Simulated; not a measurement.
# CH3AlFNO: single point in a Gaussian basis, by script

The task is a single point in a Gaussian basis, for CH3AlFNO. SMILES: N=[C](O)[AlH][F].

Program: an electronic-structure code through its Python package. Level of theory: wB97X/def2-SVP. These are calculated values, not measurements.

### 1 The system

Bond lengths: N1–C2 1.274 Å, C2–O3 1.389 Å, C2–Al4 2.021 Å, Al4–F5 1.731 Å, N1–H6 1.098 Å, O3–H7 0.978 Å, Al4–H8 1.595 Å. Angles: N1–C2–O3 122.0°, N1–C2–Al4 119.0°, O3–C2–Al4 119.0°, C2–N1–H6 118.1°, C2–O3–H7 124.5°, C2–Al4–F5 121.1°, C2–Al4–H8 117.4°, F5–Al4–H8 121.5°.

No structure file is read: the coordinates are typed or built in the script.

### 2 Script

Contents of ch3alfno.py:

```python
'''Electronic structure of the CH3AlFNO molecule.'''

import dft as az

GEOMETRY = '''
N    -1.36000   -0.64520    0.22870
C    -0.31750    0.08420    0.16700
O    -0.24550    1.32120    0.79460
Al    1.30190   -0.60520   -0.82700
F     2.75930    0.32460   -0.91660
H    -2.24630   -0.23840    0.73430
H    -0.96300    1.71260    1.33200
H     1.16320   -2.01090   -1.56880
'''

molecule = az.Crystal.molecule()
for line in GEOMETRY.strip().splitlines():
    symbol, *xyz = line.split()
    molecule = molecule.atom(symbol, [float(v) for v in xyz])

calculation = (
    molecule.calculation()
    .basis(gaussian='def2-SVP')
    .functional(az.LibraryFunctional('wB97X'))
)
out = calculation.run(threads=1, pin='off')
rep = out.report

print(f'E = {rep["free_energy_ev"]:.6f} eV = {rep["free_energy_ev"] / 27.211386246:.7f} Ha')
print('converged:', rep['converged'], ' doubts:', rep['published_state_doubts'] or 'none')
```

### 3 The input behind the calls

The package turns the script's settings into the engine's input:

```yaml
crystal:
  periodic: [false, false, false]
  atoms:
    - { symbol: "N", position_ang: [-1.36, -0.6452, 0.2287] }
    - { symbol: C, position_ang: [-0.3175, 0.0842, 0.167] }
    - { symbol: O, position_ang: [-0.2455, 1.3212, 0.7946] }
    - { symbol: Al, position_ang: [1.3019, -0.6052, -0.827] }
    - { symbol: F, position_ang: [2.7593, 0.3246, -0.9166] }
    - { symbol: H, position_ang: [-2.2463, -0.2384, 0.7343] }
    - { symbol: H, position_ang: [-0.963, 1.7126, 1.332] }
    - { symbol: H, position_ang: [1.1632, -2.0109, -1.5688] }
basis:
  gaussian:
    orbitals: def2-SVP
hamiltonian:
  xc:
    name: wB97X
```

### 4 Running it

Command:

```sh
> python ch3alfno.py
```

Standard output:

```text
E = -13927.871103 eV = -511.8398224 Ha
converged: True  doubts: none
```

It took 12 s on 1 thread of Arm Neoverse N1, shared host; peak memory 0.27 GiB.

### 5 What the engine kept of the run

From the engine's report, whether the script printed it or not:

| item | value |
| --- | --- |
| SCF cycles in all | 19 |
| orbitals | 89 |
| total energy (eV) | -13927.87110 |

### 6 Results

| quantity | value |
| --- | --- |
| total energy | -13927.8711 eV |

In words: The run converged in 19 cycles with 89 orbitals. The geometry is a force-field or estimated start, not a minimum of this method, and the basis set is short of its limit.
